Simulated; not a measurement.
# AlCl2F2H4N: two geometries relaxed, part 2 of 2

Aim: relax the geometries before and after the reaction (exchange6), and see whether they are two minima and how far apart in energy. Meant to form: Al1–F6, H5–F8, H7–N2; to break: Al1–N2, H5–F6, H7–F8. The start is a guess near the saddle point, from which both ends are pulled out.

RKS B3LYP-D4/def2-SVP. Earlier steps stand in the parts before.

### Step 4. A restrained relaxation towards end B

Springs on the bonds that form and break draw the guess towards this end; the thresholds are loose.

Contents of input.yaml:

```yaml
crystal:
  periodic: [false, false, false]
  atoms:
    - { symbol: Al, position_ang: [-1.0426, -0.1201, -0.9968] }
    - { symbol: "N", position_ang: [0.4993, -0.9893, 0.3732] }
    - { symbol: Cl, position_ang: [-0.2478, -0.1232, -2.8527] }
    - { symbol: Cl, position_ang: [-2.8734, -0.4886, -0.2325] }
    - { symbol: H, position_ang: [0.4259, 1.7168, 0.609] }
    - { symbol: F, position_ang: [-0.4746, 1.743, -0.1802] }
    - { symbol: H, position_ang: [1.0248, 0.0919, 0.9552] }
    - { symbol: F, position_ang: [1.2748, 1.2226, 1.2937] }
    - { symbol: H, position_ang: [1.2621, -1.4707, -0.0846] }
    - { symbol: H, position_ang: [0.1513, -1.5824, 1.1156] }
basis:
  gaussian: { orbitals: def2-SVP }
hamiltonian:
  xc: b3lyp
  dispersion: d4
relax:
  f_tol: 0.15
  max_steps: 25
  restrain:
    - { distance: [0, 5], at: 1.78, k: 30.0 }
    - { distance: [4, 7], at: 0.88, k: 30.0 }
    - { distance: [6, 1], at: 1.02, k: 30.0 }
    - { distance: [0, 1], at: 3.22, k: 30.0 }
    - { distance: [4, 5], at: 2.18, k: 30.0 }
    - { distance: [6, 7], at: 2.18, k: 30.0 }
```

On the command line:

```
> dft run input.yaml --threads 2 --pin off --max-ram 3072MiB --backend cpu --events-out ev --progress --plain --runs-dir out
```

Output:

```text
Warning: RAYON_NUM_THREADS=2 ignored (pool sized by the plan → 2); use --threads N
The last accepted step is kept in <dir> (removed where the run ends without a failure and the disk answers)
Engine: dft, x86_64-unknown-linux-gnu
Functional definition: B3LYP
  parameter a0 = 0.2
  parameter ax = 0.72
  parameter ac = 0.81
  exchange = (1 - a0 - ax)*slater_x + ax*b88_x + a0*exact_x
  correlation = (1 - ac)*vwn_rpa_c + ac*lyp_c
1179 factors; integrals over basis functions are off by at most 3.4e-4 eV
mean field evaluation 1: about -38616.0715 eV, gradient 6.2e1 eV
mean field evaluation 2: about -38607.2432 eV, gradient 8.8e1 eV
mean field evaluation 4: about -38623.0619 eV, gradient 4.1e0 eV
mean field evaluation 8: about -38623.0966 eV, gradient 5.9e-2 eV
mean field -38623.09658843 eV, -1419.3726199498 hartree, gradient 1.5e-5 eV, S^2 0.000000; 0 other end points of the search recorded, 0 dependent functions left out
the calculation of the forces begins
reference -38623.09684542 eV, -1419.3726293939 hartree; 38, 38 occupied and 78, 78 virtual orbitals, 1179 factors
relax step   1: F+E_penalty+E_count = -38623.46793396 eV  Δ(F+E_penalty+E_count) = +0.000e0 eV  max|allowed force component| = 3.447e0 eV/Å  E_restraint = 47.80624411 eV  max|allowed force component, restraints' pulls added| = 3.651e1 eV/Å  Δτ_max = 0.0000 Å  (26 SCF iters, accepted)
  distance Al 0 - F 5 = 2.1120 Å
  distance H 4 - F 7 = 1.1974 Å
  distance H 6 - N 1 = 1.3356 Å
  distance Al 0 - N 1 = 2.2383 Å
  distance H 4 - F 5 = 1.1977 Å
  distance H 6 - F 7 = 1.2065 Å
these checks for a lower state are left out or cut short: starts, cluster_reference, orbital_swaps, neighbouring_geometries, increment
1179 factors; integrals over basis functions are off by at most 3.0e-4 eV
mean field evaluation 16: about -38621.5817 eV, gradient 2.3e1 eV
mean field -38623.46168767 eV, -1419.3860370992 hartree, gradient 6.7e-6 eV, S^2 0.000000; 0 other end points of the search recorded, 0 dependent functions left out
the calculation of the forces begins
reference -38623.46194563 eV, -1419.3860465792 hartree; 38, 38 occupied and 78, 78 virtual orbitals, 1179 factors
relax step   2: F+E_penalty+E_count = -38623.82394964 eV  Δ(F+E_penalty+E_count) = -3.560e-1 eV  max|allowed force component| = 3.611e0 eV/Å  E_restraint = 20.46937373 eV  max|allowed force component, restraints' pulls added| = 2.372e1 eV/Å  Δτ_max = 0.1949 Å  (33 SCF iters, accepted)
  distance Al 0 - F 5 = 1.9316 Å
  distance H 4 - F 7 = 1.0402 Å
  distance H 6 - N 1 = 1.1190 Å
  distance Al 0 - N 1 = 2.5808 Å
  distance H 4 - F 5 = 1.5059 Å
  distance H 6 - F 7 = 1.5143 Å
these checks for a lower state are left out or cut short: starts, cluster_reference, orbital_swaps, neighbouring_geometries, increment
1179 factors; integrals over basis functions are off by at most 2.7e-4 eV
mean field -38623.08468425 eV, -1419.3721824791 hartree, gradient 6.3e-6 eV, S^2 0.000000; 0 other end points of the search recorded, 0 dependent functions left out
the calculation of the forces begins
reference -38623.08494222 eV, -1419.3721919594 hartree; 38, 38 occupied and 78, 78 virtual orbitals, 1179 factors
relax step   3: F+E_penalty+E_count = -38623.44591373 eV  Δ(F+E_penalty+E_count) = +3.780e-1 eV  max|allowed force component| = 5.522e0 eV/Å  E_restraint = 4.64436446 eV  max|allowed force component, restraints' pulls added| = 9.008e0 eV/Å  Δτ_max = 0.1947 Å  (33 SCF iters, accepted)
  distance Al 0 - F 5 = 1.7536 Å
  distance H 4 - F 7 = 0.8443 Å
  distance H 6 - N 1 = 0.9351 Å
  distance Al 0 - N 1 = 2.8765 Å
  distance H 4 - F 5 = 1.8872 Å
  distance H 6 - F 7 = 1.8690 Å
these checks for a lower state are left out or cut short: starts, cluster_reference, orbital_swaps, neighbouring_geometries, increment
1179 factors; integrals over basis functions are off by at most 3.1e-4 eV
mean field evaluation 32: about -38623.0138 eV, gradient 1.0e1 eV
mean field -38623.26994307 eV, -1419.3789906151 hartree, gradient 2.2e-5 eV, S^2 0.000000; 0 other end points of the search recorded, 0 dependent functions left out
the calculation of the forces begins
reference -38623.27020259 eV, -1419.3790001524 hartree; 38, 38 occupied and 78, 78 virtual orbitals, 1179 factors
relax step   4: F+E_penalty+E_count = -38623.61201304 eV  Δ(F+E_penalty+E_count) = -1.661e-1 eV  max|allowed force component| = 1.863e0 eV/Å  E_restraint = 0.69349710 eV  max|allowed force component, restraints' pulls added| = 3.062e0 eV/Å  Δτ_max = 0.1980 Å  (28 SCF iters, accepted)
  distance Al 0 - F 5 = 1.7086 Å
  distance H 4 - F 7 = 0.9196 Å
  distance H 6 - N 1 = 0.9709 Å
  distance Al 0 - N 1 = 3.0918 Å
  distance H 4 - F 5 = 2.0805 Å
  distance H 6 - F 7 = 2.0760 Å
these checks for a lower state are left out or cut short: starts, cluster_reference, orbital_swaps, neighbouring_geometries, increment
1179 factors; integrals over basis functions are off by at most 3.1e-4 eV
mean field -38623.49580370 eV, -1419.3872908403 hartree, gradient 9.5e-6 eV, S^2 0.000000; 0 other end points of the search recorded, 0 dependent functions left out
the calculation of the forces begins
reference -38623.49607397 eV, -1419.3873007725 hartree; 38, 38 occupied and 78, 78 virtual orbitals, 1179 factors
relax step   5: F+E_penalty+E_count = -38623.81970202 eV  Δ(F+E_penalty+E_count) = -2.077e-1 eV  max|allowed force component| = 1.296e0 eV/Å  E_restraint = 0.09153374 eV  max|allowed force component, restraints' pulls added| = 6.426e-1 eV/Å  Δτ_max = 0.1904 Å  (29 SCF iters, accepted)
  distance Al 0 - F 5 = 1.7267 Å
  distance H 4 - F 7 = 0.9192 Å
  distance H 6 - N 1 = 1.0144 Å
  distance Al 0 - N 1 = 3.1848 Å
  distance H 4 - F 5 = 2.1592 Å
  distance H 6 - F 7 = 2.1750 Å
these checks for a lower state are left out or cut short: starts, cluster_reference, orbital_swaps, neighbouring_geometries, increment
1179 factors; integrals over basis functions are off by at most 3.8e-4 eV
mean field -38623.54609113 eV, -1419.3891388694 hartree, gradient 5.0e-6 eV, S^2 0.000000; 0 other end points of the search recorded, 0 dependent functions left out
the calculation of the forces begins
reference -38623.54636737 eV, -1419.3891490207 hartree; 38, 38 occupied and 78, 78 virtual orbitals, 1179 factors
relax step   6: F+E_penalty+E_count = -38623.86288163 eV  Δ(F+E_penalty+E_count) = -4.318e-2 eV  max|allowed force component| = 1.273e0 eV/Å  E_restraint = 0.06739797 eV  max|allowed force component, restraints' pulls added| = 2.074e-1 eV/Å  Δτ_max = 0.2000 Å  (29 SCF iters, accepted)
  distance Al 0 - F 5 = 1.7322 Å
  distance H 4 - F 7 = 0.9151 Å
  distance H 6 - N 1 = 1.0204 Å
  distance Al 0 - N 1 = 3.1902 Å
  distance H 4 - F 5 = 2.1709 Å
  distance H 6 - F 7 = 2.1791 Å
these checks for a lower state are left out or cut short: starts, cluster_reference, orbital_swaps, neighbouring_geometries, increment
1179 factors; integrals over basis functions are off by at most 3.1e-4 eV
mean field -38623.55683482 eV, -1419.3895336923 hartree, gradient 1.1e-5 eV, S^2 0.000000; 0 other end points of the search recorded, 0 dependent functions left out
the calculation of the forces begins
reference -38623.55711150 eV, -1419.3895438602 hartree; 38, 38 occupied and 78, 78 virtual orbitals, 1179 factors
relax step   7: F+E_penalty+E_count = -38623.87344656 eV  Δ(F+E_penalty+E_count) = -1.056e-2 eV  max|allowed force component| = 1.365e0 eV/Å  E_restraint = 0.08553669 eV  max|allowed force component, restraints' pulls added| = 1.570e0 eV/Å  Δτ_max = 0.1938 Å  (28 SCF iters, rejected (line search))
  distance Al 0 - F 5 = 1.7379 Å
  distance H 4 - F 7 = 0.9163 Å
  distance H 6 - N 1 = 1.0437 Å
  distance Al 0 - N 1 = 3.1807 Å
  distance H 4 - F 5 = 2.1599 Å
  distance H 6 - F 7 = 2.1695 Å
these checks for a lower state are left out or cut short: starts, cluster_reference, orbital_swaps, neighbouring_geometries, increment
1179 factors; integrals over basis functions are off by at most 3.3e-4 eV
mean field evaluation 64: about -38623.5711 eV, gradient 1.3e-4 eV
mean field -38623.57105409 eV, -1419.3900562412 hartree, gradient 6.5e-6 eV, S^2 0.000000; 0 other end points of the search recorded, 0 dependent functions left out
the calculation of the forces begins
reference -38623.57133055 eV, -1419.3900664007 hartree; 38, 38 occupied and 78, 78 virtual orbitals, 1179 factors
relax step   8: F+E_penalty+E_count = -38623.88795263 eV  Δ(F+E_penalty+E_count) = -2.507e-2 eV  max|allowed force component| = 1.216e0 eV/Å  E_restraint = 0.06852249 eV  max|allowed force component, restraints' pulls added| = 9.352e-2 eV/Å  Δτ_max = 0.0969 Å  (29 SCF iters, accepted)
  distance Al 0 - F 5 = 1.7311 Å
  distance H 4 - F 7 = 0.9143 Å
  distance H 6 - N 1 = 1.0214 Å
  distance Al 0 - N 1 = 3.1902 Å
  distance H 4 - F 5 = 2.1698 Å
  distance H 6 - F 7 = 2.1779 Å
1179 factors; integrals over basis functions are off by at most 3.3e-4 eV
mean field -38623.57105409 eV, -1419.3900562412 hartree, gradient 6.5e-6 eV, S^2 0.000000; 1 other end points of the search recorded, 0 dependent functions left out
the calculation of the forces begins
reference -38623.57133055 eV, -1419.3900664007 hartree; 38, 38 occupied and 78, 78 virtual orbitals, 1179 factors
Total energy: -38623.88822909 eV, -1419.4017122072 hartree
Atom 0 at    -1.381204     0.303450    -1.280639 Å, force     1.039983     0.894550     1.215836 eV/Å
Atom 1 at     0.744611    -1.156174     0.597557 Å, force    -0.642070     0.432378    -0.638868 eV/Å
Atom 2 at    -0.557284    -0.153241    -3.140938 Å, force    -0.022002    -0.035542     0.048001 eV/Å
Atom 3 at    -3.133801    -0.547391    -0.535085 Å, force     0.057299    -0.016745    -0.040678 eV/Å
Atom 4 at     0.743045     1.954096     0.959886 Å, force    -0.989401     0.224742    -0.826164 eV/Å
Atom 5 at    -0.834374     1.757524    -0.516936 Å, force    -0.235893    -1.177217    -0.437169 eV/Å
Atom 6 at     1.261175    -0.408347     1.063478 Å, force    -0.024575     0.081707    -0.001772 eV/Å
Atom 7 at     1.437039     1.716882     1.505740 Å, force     0.750219    -0.362826     0.578600 eV/Å
Atom 8 at     1.393756    -1.710488     0.040271 Å, force     0.025791    -0.010890     0.087709 eV/Å
Atom 9 at     0.326837    -1.756313     1.306564 Å, force     0.040649    -0.030158     0.014505 eV/Å
Dipole moment:     0.158714    -0.396820     0.118262 e Å
```

Wall time 76 s (2 threads of AMD EPYC, shared host); peak memory 0.3 GiB.

Step by step:

| step | energy from step 1 (eV) | largest force component (eV/Å) |
| --- | --- | --- |
| 1 | 0.0000 | 3.4473 |
| 2 | -0.3560 | 3.6113 |
| 3 | 0.0220 | 5.5222 |
| 4 | -0.1441 | 1.8629 |
| 5 | -0.3518 | 1.2962 |
| 6 | -0.3949 | 1.2727 |
| 7x | -0.4055 | 1.3649 |
| 8 | -0.4200 | 1.2158 |

Step 1 is the start. 1 step was tried and not accepted (marked x). Energies and forces in the table leave out the springs, which the log lists apart; the run stops on the force with the springs' pull added.

After: Bond lengths: Al1–Cl3 2.085 Å, Al1–Cl4 2.086 Å, Al1–F6 1.731 Å, N2–H7 1.021 Å, H5–F8 0.914 Å, N2–H9 1.019 Å, N2–H10 1.019 Å. Angles: Cl3–Al1–Cl4 124.2°, Cl3–Al1–F6 116.9°, Cl4–Al1–F6 116.8°, H7–N2–H9 109.0°, H7–N2–H10 108.7°, H9–N2–H10 108.7°.

Pairs that crossed the distance rule for bonds on the way: came closer N2–H7, H5–F8; moved apart Al1–N2.

### Step 5. Relaxing end B

It starts where the restrained run ended.

Contents of input.yaml:

```yaml
crystal:
  periodic: [false, false, false]
  atoms:
    - { symbol: Al, position_ang: [-1.381204, 0.30345, -1.280639] }
    - { symbol: "N", position_ang: [0.744611, -1.156174, 0.597557] }
    - { symbol: Cl, position_ang: [-0.557284, -0.153241, -3.140938] }
    - { symbol: Cl, position_ang: [-3.133801, -0.547391, -0.535085] }
    - { symbol: H, position_ang: [0.743045, 1.954096, 0.959886] }
    - { symbol: F, position_ang: [-0.834374, 1.757524, -0.516936] }
    - { symbol: H, position_ang: [1.261175, -0.408347, 1.063478] }
    - { symbol: F, position_ang: [1.437039, 1.716882, 1.50574] }
    - { symbol: H, position_ang: [1.393756, -1.710488, 0.040271] }
    - { symbol: H, position_ang: [0.326837, -1.756313, 1.306564] }
basis:
  gaussian: { orbitals: def2-SVP }
hamiltonian:
  xc: b3lyp
  dispersion: d4
relax:
  f_tol: 0.03
  max_steps: 50
```

On the command line:

```
> dft run input.yaml --threads 2 --pin off --max-ram 3072MiB --backend cpu --events-out ev --progress --plain --runs-dir out
```

Output, cut to the lines that bear on the results:

```text
Warning: RAYON_NUM_THREADS=2 ignored (pool sized by the plan → 2); use --threads N
[...]
[... 1 set-up line as earlier in the session ...]
[...]
1167 factors; integrals over basis functions are off by at most 5.2e-4 eV
[...]
mean field -38623.57105585 eV, -1419.3900563056 hartree, gradient 2.5e-5 eV, S^2 0.000000; 0 other end points of the search recorded, 0 dependent functions left out
[...]
reference -38623.57133084 eV, -1419.3900664114 hartree; 38, 38 occupied and 78, 78 virtual orbitals, 1167 factors
relax step   1: F+E_penalty+E_count = -38623.88795439 eV  Δ(F+E_penalty+E_count) = +0.000e0 eV  max|allowed force component| = 1.216e0 eV/Å  Δτ_max = 0.0000 Å  (26 SCF iters, accepted)
[...]
relax step   3: F+E_penalty+E_count = -38624.43479865 eV  Δ(F+E_penalty+E_count) = -1.662e-1 eV  max|allowed force component| = 1.203e0 eV/Å  Δτ_max = 0.1527 Å  (28 SCF iters, accepted)
[...]
Total energy: -38625.57406048 eV, -1419.4636653681 hartree
Atom 0 at    -0.872291     0.066257    -0.819753 Å, force    -0.003284     0.019700     0.004332 eV/Å
Atom 1 at     0.439183    -0.900822     0.325768 Å, force    -0.001657    -0.003175    -0.004254 eV/Å
Atom 2 at    -0.208603    -0.300587    -2.793587 Å, force     0.001870    -0.003760     0.002603 eV/Å
Atom 3 at    -2.753133    -0.665377    -0.188292 Å, force     0.001745    -0.002478     0.000939 eV/Å
Atom 4 at     0.600115     1.804190     0.773169 Å, force    -0.020617     0.018658    -0.015216 eV/Å
Atom 5 at    -0.549685     1.661924    -0.280345 Å, force    -0.003432    -0.011791    -0.008331 eV/Å
Atom 6 at     0.955799    -0.189716     0.878280 Å, force    -0.000531     0.001147     0.000702 eV/Å
Atom 7 at     1.292961     1.504629     1.358909 Å, force     0.022256    -0.017692     0.018462 eV/Å
Atom 8 at     1.114300    -1.433954    -0.228567 Å, force     0.002972    -0.000006     0.000157 eV/Å
Atom 9 at    -0.018847    -1.546546     0.974316 Å, force     0.000677    -0.000603     0.000606 eV/Å
Dipole moment:     0.538261    -0.614775     0.459821 e Å
```

It took 94 s on 2 threads of AMD EPYC, shared host; peak memory 0.3 GiB.

Step by step:

| step | energy from step 1 (eV) | largest force component (eV/Å) |
| --- | --- | --- |
| 1 | 0.0000 | 1.2159 |
| 2 | -0.3807 | 0.8481 |
| 3 | -0.5468 | 1.2035 |
| 4 | -1.0957 | 1.4664 |
| 5 | -1.5807 | 0.9912 |
| 6x | -1.5405 | 1.3923 |
| 7 | -1.6713 | 0.1638 |
| 8 | -1.6836 | 0.1592 |
| 9 | -1.6855 | 0.0622 |
| 10 | -1.6859 | 0.0223 |

Step 1 is the start. 1 step was tried and not accepted (marked x).

After: Bond lengths: Al1–N2 1.992 Å, Al1–Cl3 2.114 Å, Al1–Cl4 2.115 Å, Al1–F6 1.715 Å, N2–H7 1.038 Å, H5–F8 0.955 Å, N2–H9 1.023 Å, N2–H10 1.023 Å. Angles: Al1–N2–H7 107.5°, Al1–N2–H9 112.1°, Al1–N2–H10 112.1°, H7–N2–H9 108.5°, H7–N2–H10 108.5°, H9–N2–H10 108.0°, N2–Al1–Cl3 104.2°, N2–Al1–Cl4 104.2°, N2–Al1–F6 98.5°, Cl3–Al1–Cl4 119.9°, Cl3–Al1–F6 113.3°, Cl4–Al1–F6 113.3°.

Pairs that crossed the distance rule for bonds on the way: came closer Al1–N2.

### Step 6. What came out

What follows sums up all 2 parts.

| quantity | value |
| --- | --- |
| end A | 13 moves, 2.899 eV lower |
| end B | 8 moves, 1.686 eV lower |
| largest difference between the ends | 0.01 Å |
| end B relative to end A | -0.000 eV |

**Reading.** The two relaxations end at one structure, within 0.01 Å: no second minimum was found from this start, which doesn't rule one out.
